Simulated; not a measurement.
# ZnGeBr4: one candidate structure, part 2 of 3

Aim: relax ZnGeBr4 from this start, zircon type (I4_1/amd, No. 141), and see where it ends.

DFT PBE, scalar-relativistic, plane waves, PAW. The steps go on from the part before.

### 3 Rough relaxation on the coarse mesh

input.yaml reads:

```yaml
crystal:
  lattice:
    - [-4.5544662251, 4.5544662251, 4.1243887967]
    - [4.5544662251, -4.5544662251, 4.1243887967]
    - [4.5544662251, 4.5544662251, -4.1243887967]
  atoms:
    - { symbol: Zn, position: [0.75, 0.25, 0.5] }
    - { symbol: Zn, position: [0.0, 0.0, 0.0] }
    - { symbol: Ge, position: [0.25, 0.75, 0.5] }
    - { symbol: Ge, position: [0.5, 0.5, 0.0] }
    - { symbol: Br, position: [0.1368, 0.3211, 0.8157] }
    - { symbol: Br, position: [0.0711, 0.7554, 0.6843] }
    - { symbol: Br, position: [0.5054, 0.3211, 0.1843] }
    - { symbol: Br, position: [0.0711, 0.3868, 0.3157] }
    - { symbol: Br, position: [0.6132, 0.9289, 0.6843] }
    - { symbol: Br, position: [0.6789, 0.8632, 0.1843] }
    - { symbol: Br, position: [0.2446, 0.9289, 0.3157] }
    - { symbol: Br, position: [0.6789, 0.4946, 0.8157] }
basis:
  ecutwfc: 420
kpoints:
  mp_grid: { grid: [4, 4, 4] }
hamiltonian:
  xc: pbe
scf:
  occupations: { method: gaussian, width: 0.1 }
  lower_state_search: "off"
output:
  forces: true
  stress: true
  eigenvalues: true
relax:
  adjacent_minimum: "off"
  f_tol: 0.04
  max_steps: 70
  cell: { stress_tol: 0.4 }
```

Command:

```sh
dft run input.yaml --threads 1 --pin off --max-ram 2560MiB --backend cpu --events-out ev --progress --plain --runs-dir out
```

Log:

```text
Warning: RAYON_NUM_THREADS=1 ignored (pool sized by the plan → 1); use --threads N
Engine: dft, aarch64-unknown-linux-gnu
Pseudopotentials: kind: paw
Pseudopotential: Zn, paw, valence charge 12, recommended cutoff 420 eV (normal), Zn.paw
Pseudopotential: Ge, paw, valence charge 14, recommended cutoff 420 eV (normal), Ge.paw
Pseudopotential: Br, paw, valence charge 7, recommended cutoff 420 eV (normal), Br.paw
Functional definition: PBE
  parameter kappa = 0.804
  parameter beta = 0.06672455060314922
  exchange = pbe_x(kappa = kappa, mu = beta*pi^2/3)
  correlation = pbe_c(beta = beta)
Crystal: 12 atoms, lattice volume = 342.211 Å³
Basis set: ecut = 420 eV, 6673 PW (Γ), exchange–correlation on 108×108×108 points (8 copies of the dense FFT grid, shifted against one another)
Bands: 66, of which v1, the nominal top of the filled ones, is band 54 counted from 1 (53 counted from 0)
Symmetry: 16 space group operations
Space group: I41/amd (ITA 141), of the structure as read, at distance tolerance 7.0e-5 Å
k-points: 13 of 64
Non-local potential: Zn, projectors of the file, l = 0: 2, l = 1: 2, l = 2: 3, l = 3: 1
Non-local potential: Ge, projectors of the file, l = 0: 2, l = 1: 2, l = 2: 3, l = 3: 1
Non-local potential: Br, projectors of the file, l = 0: 2, l = 1: 2, l = 2: 2
PAW form: soft (Blöchl's): semilocal exchange-correlation on the pseudo side does not see the compensation charge
PAW one-centre angular grid: Zn, 590 points (default); XC on 64 Gauss nodes
PAW one-centre angular grid: Ge, 590 points (default); XC on 64 Gauss nodes
PAW one-centre angular grid: Br, 110 points (default); XC on 64 Gauss nodes
Initial density: superposition of atomic densities (neutral atoms: chi_scale 0, normalization atom), corrected by the library's trained network
Initial wavefunctions: pseudopotential atomic-orbital guess
Functional: x = pbe(κ = 0.804, μ = 0.2195149727645171), c = pbe(β = 0.06672455060314922)
SCF iter   1: F=—  HF=-37495.325366 eV  |F-HF|=—  |Δ(HF+E_count)|=         —  Δρ=3.99e-3  dr2=7.14e-2  ethr=1.77e-3  ⟨swp⟩=8.6  Hψ=4038  notcnv=0  defer=4
preconditioner: auto → Resta (q_TF=auto, 2.251 Å⁻¹)  ε∞=4.2  [insulator: Δε(μ)=0.179 eV  Ē_g=10.483 eV  σ=0.100 eV  W_gap=0.80  n_scr=70 (ndim 8)  ℏωp=18.8 eV  f_vac=0.101  D(μ)=0.64/eV (n_scr^D=0)  ε∞_Penn≈4.2]
SCF iter   2: F=—  HF=-37495.317970 eV  |F-HF|=—  |Δ(HF+E_count)|=   7.40e-3  Δρ=1.72e-3  dr2=1.71e-2  ethr=6.61e-5  ⟨swp⟩=2.4  Hψ=1464  notcnv=0  defer=5
SCF iter   3: F=—  HF=-37495.315266 eV  |F-HF|=—  |Δ(HF+E_count)|=   2.70e-3  Δρ=8.96e-4  dr2=3.89e-3  ethr=1.58e-5  ⟨swp⟩=2.0  Hψ=1239  notcnv=0  defer=5
SCF iter   4: F=—  HF=-37495.314830 eV  |F-HF|=—  |Δ(HF+E_count)|=   4.37e-4  Δρ=4.22e-4  dr2=7.37e-4  ethr=3.60e-6  ⟨swp⟩=2.0  Hψ=1266  notcnv=0  defer=5
SCF iter   5: F=—  HF=-37495.314751 eV  |F-HF|=—  |Δ(HF+E_count)|=   7.90e-5  Δρ=1.66e-4  dr2=1.64e-4  ethr=6.82e-7  ⟨swp⟩=2.0  Hψ=1240  notcnv=0  defer=5
SCF iter   6: F=—  HF=-37495.314866 eV  |F-HF|=—  |Δ(HF+E_count)|=   1.15e-4  Δρ=5.93e-5  dr2=1.11e-5  ethr=1.52e-7  ⟨swp⟩=2.0  Hψ=1372  notcnv=0  defer=5
SCF iter   7: F=—  HF=-37495.314814 eV  |F-HF|=—  |Δ(HF+E_count)|=   5.15e-5  Δρ=2.26e-5  dr2=2.20e-6  ethr=1.03e-8  ⟨swp⟩=2.0  Hψ=1500  notcnv=0  defer=5
SCF iter   8: F=—  HF=-37495.314815 eV  |F-HF|=—  |Δ(HF+E_count)|=   1.10e-6  Δρ=6.76e-6  dr2=1.65e-7  ethr=2.04e-9  ⟨swp⟩=2.0  Hψ=1502  notcnv=0  defer=5
SCF iter   9: F=-37495.314815 eV  HF=-37495.314815 eV  |F-HF|=1.81e-8  |Δ(HF+E_count)|=   3.43e-7  Δρ=1.52e-6  dr2=7.33e-9  ethr=9.26e-11  ⟨swp⟩=12.5  Hψ=4222  notcnv=0
SCF 1 converged in 9 iterations: F = -37495.314815 eV  dr2 = 7.33e-9
relax step   1: F+E_penalty+E_count = -37495.31481548 eV  Δ(F+E_penalty+E_count) = +0.000e0 eV  max|allowed force component| = 2.029e0 eV/Å  Δτ_max = 0.0000 Å  P = +9.390 GPa  Ω = 342.211 Å³  (9 SCF iters, dr2 threshold 1.00e-7 eV, accepted)
[... from here on, the SCF cycles and remarks between the steps are left out ...]
relax step   2: F+E_penalty+E_count = -37497.91441384 eV  Δ(F+E_penalty+E_count) = -2.600e0 eV  max|allowed force component| = 5.844e-1 eV/Å  Δτ_max = 0.1976 Å  P = +1.617 GPa  Ω = 392.767 Å³  energy of the carried Pulay correction = -6.746e-3 eV  (10 SCF iters, dr2 threshold 1.20e-6 eV, accepted)
relax step   3: F+E_penalty+E_count = -37498.20291563 eV  Δ(F+E_penalty+E_count) = -2.885e-1 eV  max|allowed force component| = 4.184e-1 eV/Å  Δτ_max = 0.0878 Å  P = +0.290 GPa  Ω = 402.093 Å³  energy of the carried Pulay correction = -7.891e-3 eV  (7 SCF iters, dr2 threshold 1.20e-6 eV, accepted)
relax step   4: F+E_penalty+E_count = -37498.98070110 eV  Δ(F+E_penalty+E_count) = -7.778e-1 eV  max|allowed force component| = 5.925e-1 eV/Å  Δτ_max = 0.1905 Å  P = -0.765 GPa  Ω = 400.321 Å³  energy of the carried Pulay correction = -7.676e-3 eV  (8 SCF iters, dr2 threshold 1.20e-6 eV, accepted)
relax step   5: F+E_penalty+E_count = -37499.73475785 eV  Δ(F+E_penalty+E_count) = -7.541e-1 eV  max|allowed force component| = 8.289e-2 eV/Å  Δτ_max = 0.1918 Å  P = +0.662 GPa  Ω = 378.408 Å³  energy of the carried Pulay correction = -4.926e-3 eV  (8 SCF iters, dr2 threshold 1.20e-6 eV, accepted)
relax step   6: F+E_penalty+E_count = -37499.80721533 eV  Δ(F+E_penalty+E_count) = -7.246e-2 eV  max|allowed force component| = 6.351e-2 eV/Å  Δτ_max = 0.0209 Å  P = +0.152 GPa  Ω = 386.958 Å³  energy of the carried Pulay correction = -6.019e-3 eV  (6 SCF iters, dr2 threshold 1.20e-6 eV, accepted)
relax step   7: F+E_penalty+E_count = -37499.90155530 eV  Δ(F+E_penalty+E_count) = -9.434e-2 eV  max|allowed force component| = 4.420e-2 eV/Å  Δτ_max = 0.0531 Å  P = +0.105 GPa  Ω = 392.493 Å³  energy of the carried Pulay correction = -6.712e-3 eV  (7 SCF iters, dr2 threshold 1.20e-6 eV, accepted)
relax step   8: F+E_penalty+E_count = -37499.92901327 eV  Δ(F+E_penalty+E_count) = -2.746e-2 eV  max|allowed force component| = 4.535e-2 eV/Å  Δτ_max = 0.0717 Å  P = -0.161 GPa  Ω = 397.540 Å³  energy of the carried Pulay correction = -7.336e-3 eV  (8 SCF iters, dr2 threshold 1.22e-7 eV, accepted)
relax step   9: F+E_penalty+E_count = -37499.94529422 eV  Δ(F+E_penalty+E_count) = -1.628e-2 eV  max|allowed force component| = 4.347e-2 eV/Å  Δτ_max = 0.0282 Å  P = -0.009 GPa  Ω = 395.740 Å³  energy of the carried Pulay correction = -7.115e-3 eV  (6 SCF iters, dr2 threshold 4.60e-7 eV, accepted)
relax step  10: F+E_penalty+E_count = -37500.06559525 eV  Δ(F+E_penalty+E_count) = -1.203e-1 eV  max|allowed force component| = 1.024e-1 eV/Å  Δτ_max = 0.1955 Å  P = -0.070 GPa  Ω = 392.620 Å³  energy of the carried Pulay correction = -6.728e-3 eV  (8 SCF iters, dr2 threshold 1.18e-7 eV, accepted)
relax step  11: F+E_penalty+E_count = -37500.23822313 eV  Δ(F+E_penalty+E_count) = -1.726e-1 eV  max|allowed force component| = 1.184e-1 eV/Å  Δτ_max = 0.1958 Å  P = -0.519 GPa  Ω = 390.213 Å³  energy of the carried Pulay correction = -6.428e-3 eV  (7 SCF iters, dr2 threshold 6.55e-7 eV, accepted)
relax step  12: F+E_penalty+E_count = -37500.46416086 eV  Δ(F+E_penalty+E_count) = -2.259e-1 eV  max|allowed force component| = 1.479e-1 eV/Å  Δτ_max = 0.1957 Å  P = -0.786 GPa  Ω = 382.496 Å³  energy of the carried Pulay correction = -5.452e-3 eV  (7 SCF iters, dr2 threshold 1.20e-6 eV, accepted)
relax step  13: F+E_penalty+E_count = -37500.72925451 eV  Δ(F+E_penalty+E_count) = -2.651e-1 eV  max|allowed force component| = 1.155e-2 eV/Å  Δτ_max = 0.1664 Å  P = -0.548 GPa  Ω = 372.678 Å³  energy of the carried Pulay correction = -4.179e-3 eV  (7 SCF iters, dr2 threshold 1.20e-6 eV, accepted)
relax step  14: F+E_penalty+E_count = -37500.81572017 eV  Δ(F+E_penalty+E_count) = -8.647e-2 eV  max|allowed force component| = 5.998e-2 eV/Å  Δτ_max = 0.0168 Å  P = +0.437 GPa  Ω = 362.139 Å³  energy of the carried Pulay correction = -2.774e-3 eV  (7 SCF iters, dr2 threshold 1.20e-6 eV, accepted)
relax step  15: F+E_penalty+E_count = -37500.74574625 eV  Δ(F+E_penalty+E_count) = +6.997e-2 eV  max|allowed force component| = 2.781e-1 eV/Å  Δτ_max = 0.0582 Å  P = -0.114 GPa  Ω = 377.377 Å³  energy of the carried Pulay correction = -4.792e-3 eV  (7 SCF iters, dr2 threshold 6.36e-7 eV, rejected (line search))
relax step  16: F+E_penalty+E_count = -37500.82585329 eV  Δ(F+E_penalty+E_count) = -1.013e-2 eV  max|allowed force component| = 5.092e-3 eV/Å  Δτ_max = 0.0106 Å  P = +0.124 GPa  Ω = 366.378 Å³  energy of the carried Pulay correction = -3.345e-3 eV  (8 SCF iters, accepted)
relax step  17: F+E_penalty+E_count = -37500.83007277 eV  Δ(F+E_penalty+E_count) = -4.219e-3 eV  max|allowed force component| = 4.595e-3 eV/Å  Δτ_max = 0.0000 Å  P = +0.128 GPa  Ω = 366.378 Å³  stress off target by 1.83e-1 GPa  SCF on the basis re-selected at this cell (its energy is not comparable with the rows above)  (7 SCF iters)
basis re-selected at this cell: Δ(F+E_penalty+E_count) = -4.219e-3 eV, ΔP = +0.004 GPa vs the last step (what re-selecting the basis moved, of the pressure what is left beyond the Pulay correction that the steps carried, after the strain that the cell walked since its last selection, with what the two solves' SCF thresholds leave and, on support functions, any second-order correction that the steps lacked; it is no measure of the basis error at this ecutwfc). This SCF's stress stands 1.83e-1 GPa from its target on what of the cell is left free (relax.cell.stress_tol is 4.00e-1 GPa) and its largest allowed force component is 4.59e-3 eV/Å (relax.f_tol is 4.00e-2 eV/Å): within both
SCF converged after 7 iterations
Free energy (F): -37500.830073 eV
Harris-Foulkes:  -37500.830073 eV  (|F-HF|=2.65e-8)
Internal energy: -37500.830073 eV  (E = F + TS)
E sigma→0 (E₀):  -37500.830073 eV
Fermi energy:    3.451969 eV
--- Per-component energies (eV) ---
  E_band       = -672.237323
  E_kinetic    = 1537.000269
  E_local      = -12255.341697  (includes V_loc(G=0)·N_el)
  E_nonlocal   = 2618.154259
  E_hartree    = 4985.307698
  E_xc         = -2532.939813
  E_vxc        = -1049.749208  (∫ρ·V_xc dr)
  E_paw        = -25658.735605  (= ΣΔE_a)
  E_vpaw       = -1492.919131  (= ΣTr[D̂ρ^β])
  E_aug_tail   = -0.000060  (compensation charges beyond the density's cutoff)
  E_ewald      = -6194.275124
  E_smearing   = -0.000000  (= −TS)
  E_closure    = -0.000000  (closes the sum)
  Σ components = -37500.830073   (vs F -37500.830073, Δ=0.00e0)
--- Forces (eV/Å), atoms counted from 1 ---
  atom   1  Zn     0.00000000     0.00000000     0.00000000
  atom   2  Zn    -0.00000000     0.00000000     0.00000000
  atom   3  Ge     0.00000000    -0.00000000     0.00000000
  atom   4  Ge     0.00000000     0.00000000     0.00000000
  atom   5  Br    -0.00000000     0.00248382     0.00459486
  atom   6  Br    -0.00248382     0.00000000     0.00459486
  atom   7  Br     0.00000000    -0.00248382     0.00459486
  atom   8  Br     0.00248382    -0.00000000     0.00459486
  atom   9  Br    -0.00000000    -0.00248382    -0.00459486
  atom  10  Br    -0.00248382     0.00000000    -0.00459486
  atom  11  Br    -0.00000000     0.00248382    -0.00459486
  atom  12  Br     0.00248382    -0.00000000    -0.00459486
  max |Σ_I F_I| component: 6.37e-18 eV/Å
--- Stress (GPa, compression-positive) ---
        0.183408       0.000000       0.000000
        0.000000       0.183408       0.000000
       -0.000000       0.000000       0.017269
  P = ⅓ Tr σ = 0.1280 GPa (1.280 kbar)
--- Band table (eV; the first three rows and the last of 13) ---
  k-point 0: bands = ["-22.0859", "-22.0856", "-22.0801", "-22.0801", "-22.0801", "-22.0801", "-22.0727", "-22.0721", "-22.0680", "-22.0679", "-11.7864", "-11.1969", "-11.1968", "-11.1968", "-11.1786", "-11.1652", "-10.9241", "-10.9241", "-5.1926", "-4.6449", "-3.4465", "-3.4465", "-3.3556", "-3.3556", "-3.3216", "-3.2725", "-3.2635", "-3.2352", "-3.2184", "-3.2007", "-1.1364", "-1.0252", "-0.9630", "-0.6810", "-0.6810", "-0.2876", "-0.2876", "-0.2289", "0.0789", "0.3901", "0.9215", "0.9215", "1.2323", "1.4375", "1.4375", "1.5731", "1.6789", "1.6951", "1.7344", "1.7344", "1.7715", "1.7715", "1.9069", "1.9822", "4.6228", "5.9803", "5.9803", "6.2928", "6.3752", "6.5523", "6.5523", "7.8399", "8.7217", "9.0448", "9.0448", "9.5489"]
[... 3 lines left out ...]
--- Relaxed structure (16 steps of the walk, 15 accepted, 1 SCFs on fresh bases) ---
  F+E_penalty+E_count = -37500.83007277 eV   max|allowed force component| = 4.595e-3 eV/Å   (the final SCF, on the basis selected at the relaxed cell)
  cell:  # Å, volume = 366.3785 Å³
    - [-4.59040518666451, 4.59040518666451, 4.346782316682149]
    - [4.59040518666451, -4.59040518666451, 4.346782316682149]
    - [4.59040518666451, 4.59040518666451, -4.346782316682149]
  atoms:
    - { symbol: Zn, position: [0.75, 0.25000000000000006, 0.5] }
    - { symbol: Zn, position: [5.144649324384291e-19, -7.273128916465738e-20, 3.015331948772489e-19] }
    - { symbol: Ge, position: [0.25000000000000006, 0.75, 0.5] }
    - { symbol: Ge, position: [0.5, 0.5, 3.015331948772623e-19] }
    - { symbol: Br, position: [0.13445238876000395, 0.4440676001498701, 0.6903847886101341] }
    - { symbol: Br, position: [0.19406760014986998, 1.0036828115397363, 0.8096152113898663] }
    - { symbol: Br, position: [0.7536828115397359, 0.44406760014986996, 0.309615211389866] }
    - { symbol: Br, position: [0.19406760014987, 0.384452388760004, 0.19038478861013394] }
    - { symbol: Br, position: [0.6155476112399962, 0.8059323998501302, 0.8096152113898663] }
    - { symbol: Br, position: [0.5559323998501299, 0.8655476112399959, 0.30961521138986603] }
    - { symbol: Br, position: [-0.003682811539735875, 0.80593239985013, 0.19038478861013397] }
    - { symbol: Br, position: [0.55593239985013, 0.246317188460264, 0.690384788610134] }
```

It took 8.3 min on 1 thread of Arm Neoverse V1, shared host; peak memory 0.72 GiB.

The steps of the relaxation:

| step | energy from step 1 (eV/cell) | largest force component (eV/Å) | pressure (GPa) | volume (Å³) |
| --- | --- | --- | --- | --- |
| 1 | 0.0000 | 2.0294 | 9.39 | 342.21 |
| 2 | -2.5996 | 0.5844 | 1.62 | 392.77 |
| 3 | -2.8881 | 0.4184 | 0.29 | 402.09 |
| 4 | -3.6659 | 0.5925 | -0.76 | 400.32 |
| 5 | -4.4199 | 0.0829 | 0.66 | 378.41 |
| 6 | -4.4924 | 0.0635 | 0.15 | 386.96 |
| 7 | -4.5867 | 0.0442 | 0.11 | 392.49 |
| 8 | -4.6142 | 0.0453 | -0.16 | 397.54 |
| 9 | -4.6305 | 0.0435 | -0.01 | 395.74 |
| 10 | -4.7508 | 0.1024 | -0.07 | 392.62 |
| 11 | -4.9234 | 0.1184 | -0.52 | 390.21 |
| 12 | -5.1493 | 0.1479 | -0.79 | 382.50 |
| 13 | -5.4144 | 0.0115 | -0.55 | 372.68 |
| 14 | -5.5009 | 0.0600 | 0.44 | 362.14 |
| 15 | -5.4309 | 0.2781 | -0.11 | 377.38 |
| 16 | -5.5110 | 0.0051 | 0.12 | 366.38 |
| 17 | -5.5153 | 0.0046 | 0.13 | 366.38 |

Step 1 is the start. Step 17 repeats the geometry before it on a plane-wave basis chosen anew for that cell, so its energy need not be comparable with the rows above. Step 15 was tried and not accepted.

Lengths and angles in the start's conventional setting:

|  | before | after | change |
| --- | --- | --- | --- |
| a (Å) | 9.109 | 9.181 | +0.8 % |
| b (Å) | 9.109 | 9.181 | +0.8 % |
| c (Å) | 8.249 | 8.694 | +5.4 % |
| volume (Å³/atom) | 28.52 | 30.53 | +7.1 % |
| shortest distance (Å) | 2.235 | 2.429 | +8.7 % |
| space group (0.01 Å) | I4_1/amd | I4_1/amd | same |

Forces and stress were held to the start's 16 operations: a distortion of lower symmetry was not tested.

(Continued in part 3 of 3.)
